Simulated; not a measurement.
# A workflow on CH7AlOSi (SMILES [CH3][AlH][O][SiH3])

We compute energy and forces (singlet CH7AlOSi, HF/cc-pVDZ), then energy and forces (doublet CH7AlOSi−, UHF/cc-pVDZ), then energy and forces (singlet CH7AlOSi, HF/cc-pVTZ) of CH7AlOSi and its partners. 

Program for the calculation: unnamed code.

## 1. The structure to begin with

CH7AlOSi has 11 atoms, charge 0, and is taken as a singlet. As SMILES, `[CH3][AlH][O][SiH3]`. The shape is that of a PBE0-D4/def2-TZVP optimisation.

Bond lengths: C1–Al2 1.942 Å, Al2–O3 1.688 Å, O3–Si4 1.621 Å, C1–H5 1.093 Å, C1–H6 1.096 Å, C1–H7 1.094 Å, Al2–H8 1.582 Å, Si4–H9 1.488 Å, Si4–H10 1.489 Å, Si4–H11 1.488 Å. Some angles: C1–Al2–O3 119.8°, Al2–O3–Si4 169.7°, C1–Al2–H8 124.0°, O3–Al2–H8 116.2°, Al2–C1–H5 112.4°, Al2–C1–H6 110.3°, Al2–C1–H7 111.7°, O3–Si4–H9 110.1°, O3–Si4–H10 110.8°, O3–Si4–H11 110.2°.

## 2. Energy and gradient at HF/cc-pVDZ (run 1)

molecule.yaml reads:

```yaml
basis:
  gaussian: {orbitals: cc-pVDZ}
crystal:
  periodic: [false, false, false]
  atoms:
    - {symbol: C, position_ang: [-1.516100, 1.536800, -0.427400]}
    - {symbol: Al, position_ang: [-1.148200, -0.171900, 0.419400]}
    - {symbol: O, position_ang: [0.407500, -0.823300, 0.350400]}
    - {symbol: Si, position_ang: [1.960700, -1.220800, 0.113400]}
    - {symbol: H, position_ang: [-0.796600, 1.774200, -1.214900]}
    - {symbol: H, position_ang: [-1.467000, 2.345400, 0.310900]}
    - {symbol: H, position_ang: [-2.521600, 1.566500, -0.857000]}
    - {symbol: H, position_ang: [-2.226500, -1.018100, 1.209700]}
    - {symbol: H, position_ang: [2.731500, -1.046600, 1.374000]}
    - {symbol: H, position_ang: [2.573500, -0.359900, -0.936300]}
    - {symbol: H, position_ang: [2.068100, -2.639400, -0.321500]}
hamiltonian: {xc: hf}
output: {forces: true, orbitals: {seedname: orbitals}}
```

On the command line:

```console
$ dft run molecule.yaml --threads 1 --pin off --max-ram 2610MiB --events-out events.jsonl --progress --plain --runs-dir runs
```

Output:

```text
Warning: RAYON_NUM_THREADS=1 ignored (pool sized by the plan → 1); use --threads N
Functional definition: HF
  name "HF"
  exchange = exact_x
  correlation = 0
922 factors; integrals over basis functions are off by at most 1.1e-3 eV
mean field evaluation 1: about -17622.1811 eV, gradient 4.2e1 eV
mean field evaluation 2: about -17622.2499 eV, gradient 4.2e1 eV
mean field evaluation 4: about -17626.1046 eV, gradient 3.6e0 eV
mean field evaluation 8: about -17626.1572 eV, gradient 2.0e-4 eV
mean field -17626.15719638 eV, -647.7493295284 hartree, gradient 2.0e-5 eV, S^2 0.000000; 0 other end points of the search recorded, 0 dependent functions left out
the calculation of the forces begins
reference -17626.15719638 eV, -647.7493295284 hartree; 24, 24 occupied and 75, 75 virtual orbitals, 922 factors
Total energy: -17626.15719638 eV, -647.7493295284 hartree
Atom 0 at    -1.516100     1.536800    -0.427400 Å, force    -0.094162     0.284376    -0.141967 eV/Å
Atom 1 at    -1.148200    -0.171900     0.419400 Å, force    -0.623857    -0.073702     0.222600 eV/Å
Atom 2 at     0.407500    -0.823300     0.350400 Å, force    -0.285257     0.003768     0.081632 eV/Å
Atom 3 at     1.960700    -1.220800     0.113400 Å, force     1.017455    -0.303983    -0.120157 eV/Å
Atom 4 at    -0.796600     1.774200    -1.214900 Å, force     0.021191     0.016377    -0.036220 eV/Å
Atom 5 at    -1.467000     2.345400     0.310900 Å, force     0.001820     0.039634     0.033930 eV/Å
Atom 6 at    -2.521600     1.566500    -0.857000 Å, force    -0.036646     0.015491    -0.029464 eV/Å
Atom 7 at    -2.226500    -1.018100     1.209700 Å, force    -0.030500     0.016186     0.000965 eV/Å
Atom 8 at     2.731500    -1.046600     1.374000 Å, force     0.015492    -0.001770    -0.007420 eV/Å
Atom 9 at     2.573500    -0.359900    -0.936300 Å, force    -0.000355     0.000452    -0.000011 eV/Å
Atom 10 at     2.068100    -2.639400    -0.321500 Å, force     0.014819     0.003170    -0.003888 eV/Å
Dipole moment:    -0.126167     0.186171    -0.072008 e Å
```

It took 3.3 s on 1 thread of Arm Neoverse N1, shared host; peak memory 0.16 GiB.

## 3. The doublet anion: energy and forces at UHF/cc-pVDZ (run 2)

input.yaml reads:

```yaml
crystal:
  periodic: [false, false, false]
  atoms:
    - {symbol: C, position_ang: [-1.516100, 1.536800, -0.427400]}
    - {symbol: Al, position_ang: [-1.148200, -0.171900, 0.419400]}
    - {symbol: O, position_ang: [0.407500, -0.823300, 0.350400]}
    - {symbol: Si, position_ang: [1.960700, -1.220800, 0.113400]}
    - {symbol: H, position_ang: [-0.796600, 1.774200, -1.214900]}
    - {symbol: H, position_ang: [-1.467000, 2.345400, 0.310900]}
    - {symbol: H, position_ang: [-2.521600, 1.566500, -0.857000]}
    - {symbol: H, position_ang: [-2.226500, -1.018100, 1.209700]}
    - {symbol: H, position_ang: [2.731500, -1.046600, 1.374000]}
    - {symbol: H, position_ang: [2.573500, -0.359900, -0.936300]}
    - {symbol: H, position_ang: [2.068100, -2.639400, -0.321500]}
basis:
  gaussian:
    orbitals: cc-pVDZ
hamiltonian:
  xc: hf
output: {forces: true}
magnetization:
  spin_polarized: true
  initial_magnetization: 1
total_charge: -1
```

On the command line:

```console
$ dft run input.yaml --threads 1 --pin off --max-ram 2610MiB --events-out events.jsonl --progress --plain --runs-dir runs
```

Output:

```text
Warning: RAYON_NUM_THREADS=1 ignored (pool sized by the plan → 1); use --threads N
[... 4 set-up lines as earlier in the session ...]
922 factors; integrals over basis functions are off by at most 1.1e-3 eV
mean field evaluation 1: about -17620.5564 eV, gradient 1.8e1 eV
mean field evaluation 2: about -17620.6354 eV, gradient 1.9e1 eV
mean field evaluation 4: about -17622.8647 eV, gradient 3.0e0 eV
mean field evaluation 8: about -17622.9206 eV, gradient 6.0e-1 eV
mean field evaluation 16: about -17624.5164 eV, gradient 1.8e-5 eV
mean field evaluation 32: about -17623.9083 eV, gradient 1.6e0 eV
mean field evaluation 64: about -17622.9830 eV, gradient 1.4e0 eV
mean field evaluation 96: about -17624.1927 eV, gradient 5.6e0 eV
mean field -17624.51644103 eV, -647.6890328817 hartree, gradient 3.1e-5 eV, S^2 0.766174; 2 other end points of the search recorded, 0 dependent functions left out
the calculation of the forces begins
reference -17624.51644103 eV, -647.6890328817 hartree; 25, 24 occupied and 74, 75 virtual orbitals, 922 factors
Total energy: -17624.51644103 eV, -647.6890328817 hartree
Atom 0 at    -1.516100     1.536800    -0.427400 Å, force    -0.132340     1.199943    -0.029148 eV/Å
Atom 1 at    -1.148200    -0.171900     0.419400 Å, force    -2.214179    -0.499141     0.292469 eV/Å
Atom 2 at     0.407500    -0.823300     0.350400 Å, force     2.894881    -0.909473    -0.158000 eV/Å
Atom 3 at     1.960700    -1.220800     0.113400 Å, force    -1.224732     0.309509     0.191692 eV/Å
Atom 4 at    -0.796600     1.774200    -1.214900 Å, force     0.029165     0.054923    -0.185433 eV/Å
Atom 5 at    -1.467000     2.345400     0.310900 Å, force     0.012265     0.220909    -0.147545 eV/Å
Atom 6 at    -2.521600     1.566500    -0.857000 Å, force    -0.029955    -0.013897    -0.111617 eV/Å
Atom 7 at    -2.226500    -1.018100     1.209700 Å, force    -0.234642    -0.124072     0.266449 eV/Å
Atom 8 at     2.731500    -1.046600     1.374000 Å, force     0.333205    -0.060648     0.048248 eV/Å
Atom 9 at     2.573500    -0.359900    -0.936300 Å, force     0.295310    -0.016903    -0.100072 eV/Å
Atom 10 at     2.068100    -2.639400    -0.321500 Å, force     0.271022    -0.161150    -0.067045 eV/Å
Dipole moment:     1.098223     0.074696    -0.266924 e Å
```

It took 11 s on 1 thread of Arm Neoverse N1, shared host; peak memory 0.23 GiB.

## 4. Energy and forces at HF/cc-pVTZ (run 3)

run.yaml reads:

```yaml
crystal:
  periodic: [false, false, false]
  atoms:
    - {symbol: C, position_ang: [-1.516100, 1.536800, -0.427400]}
    - {symbol: Al, position_ang: [-1.148200, -0.171900, 0.419400]}
    - {symbol: O, position_ang: [0.407500, -0.823300, 0.350400]}
    - {symbol: Si, position_ang: [1.960700, -1.220800, 0.113400]}
    - {symbol: H, position_ang: [-0.796600, 1.774200, -1.214900]}
    - {symbol: H, position_ang: [-1.467000, 2.345400, 0.310900]}
    - {symbol: H, position_ang: [-2.521600, 1.566500, -0.857000]}
    - {symbol: H, position_ang: [-2.226500, -1.018100, 1.209700]}
    - {symbol: H, position_ang: [2.731500, -1.046600, 1.374000]}
    - {symbol: H, position_ang: [2.573500, -0.359900, -0.936300]}
    - {symbol: H, position_ang: [2.068100, -2.639400, -0.321500]}
basis:
  gaussian:
    orbitals: cc-pVTZ
hamiltonian:
  xc: hf
output: {forces: true, orbitals: {seedname: orbitals}}
```

On the command line:

```console
$ dft run run.yaml --threads 1 --pin off --max-ram 2610MiB --events-out events.jsonl --progress --plain --runs-dir runs
```

Output:

```text
Warning: RAYON_NUM_THREADS=1 ignored (pool sized by the plan → 1); use --threads N
[... 4 set-up lines as earlier in the session ...]
1550 factors; their error is unknown
mean field evaluation 1: about -17623.6496 eV, gradient 4.6e1 eV
mean field evaluation 2: about -17626.5916 eV, gradient 3.0e1 eV
mean field evaluation 4: about -17628.1260 eV, gradient 1.3e0 eV
mean field evaluation 8: about -17628.4333 eV, gradient 3.8e-1 eV
mean field -17628.43342029 eV, -647.8329792141 hartree, gradient 7.6e-6 eV, S^2 0.000000; 0 other end points of the search recorded, 0 dependent functions left out
the calculation of the forces begins
reference -17628.43342029 eV, -647.8329792141 hartree; 24, 24 occupied and 202, 202 virtual orbitals, 1550 factors
Total energy: -17628.43342029 eV, -647.8329792141 hartree
Atom 0 at    -1.516100     1.536800    -0.427400 Å, force    -0.123157     0.411491    -0.188837 eV/Å
Atom 1 at    -1.148200    -0.171900     0.419400 Å, force     0.178408    -0.326788     0.137197 eV/Å
Atom 2 at     0.407500    -0.823300     0.350400 Å, force     0.282888    -0.012613    -0.089133 eV/Å
Atom 3 at     1.960700    -1.220800     0.113400 Å, force    -0.243334     0.028427     0.063591 eV/Å
Atom 4 at    -0.796600     1.774200    -1.214900 Å, force    -0.195385    -0.043417     0.188304 eV/Å
Atom 5 at    -1.467000     2.345400     0.310900 Å, force    -0.014372    -0.174908    -0.183713 eV/Å
Atom 6 at    -2.521600     1.566500    -0.857000 Å, force     0.250135     0.021111     0.085356 eV/Å
Atom 7 at    -2.226500    -1.018100     1.209700 Å, force     0.012655     0.052544    -0.032539 eV/Å
Atom 8 at     2.731500    -1.046600     1.374000 Å, force    -0.072891    -0.019963    -0.137520 eV/Å
Atom 9 at     2.573500    -0.359900    -0.936300 Å, force    -0.070652    -0.089253     0.112207 eV/Å
Atom 10 at     2.068100    -2.639400    -0.321500 Å, force    -0.004295     0.153369     0.045088 eV/Å
Dipole moment:    -0.126243     0.173227    -0.065822 e Å
```

Run time: 16 s. Hardware: 1 thread of Arm Neoverse N1, shared host; peak memory 0.56 GiB.

## 5. What came out

| quantity | value |
| --- | --- |
| run 1, HF/cc-pVDZ: total energy | -647.74933 Eh |
| run 1, HF/cc-pVDZ: dipole moment | 1.13 D |
| run 1, HF/cc-pVDZ: HOMO energy | -11.02 eV |
| run 1, HF/cc-pVDZ: LUMO energy | 2.07 eV |
| run 1, HF/cc-pVDZ: HOMO–LUMO gap | 13.08 eV |
| run 1, HF/cc-pVDZ: largest force on an atom | 1.069 eV/Å |
| doublet anion: total energy | -647.68903 Eh |
| doublet anion: ⟨S²⟩ | 0.766 |
| doublet anion: largest force on an atom | 3.038 eV/Å |
| run 3, HF/cc-pVTZ: total energy | -647.83298 Eh |
| run 3, HF/cc-pVTZ: dipole moment | 1.08 D |
| run 3, HF/cc-pVTZ: HOMO energy | -11.08 eV |
| run 3, HF/cc-pVTZ: LUMO energy | 1.92 eV |
| run 3, HF/cc-pVTZ: HOMO–LUMO gap | 13.00 eV |
| run 3, HF/cc-pVTZ: largest force on an atom | 0.469 eV/Å |
| vertical electron affinity (to the doublet anion) | -1.641 eV |

The anion lies 1.64 eV (158 kJ/mol) above the neutral: the electron isn't bound at this level, and such a value depends on the basis. Without diffuse functions anions come out too high. Hartree–Fock misses the correlation that binds many anions. The largest force (run 3, HF/cc-pVTZ) is 0.47 eV/Å: the shape isn't a stationary point for this species at this level. The largest force (run 1, HF/cc-pVDZ) is 1.07 eV/Å: the shape isn't a stationary point for this species at this level. Mulliken charges (doublet anion) run from -0.88 on O3 to +0.87 on Si4. Mulliken charges (run 3, HF/cc-pVTZ) run from -0.45 on C1 to +0.51 on Al2.
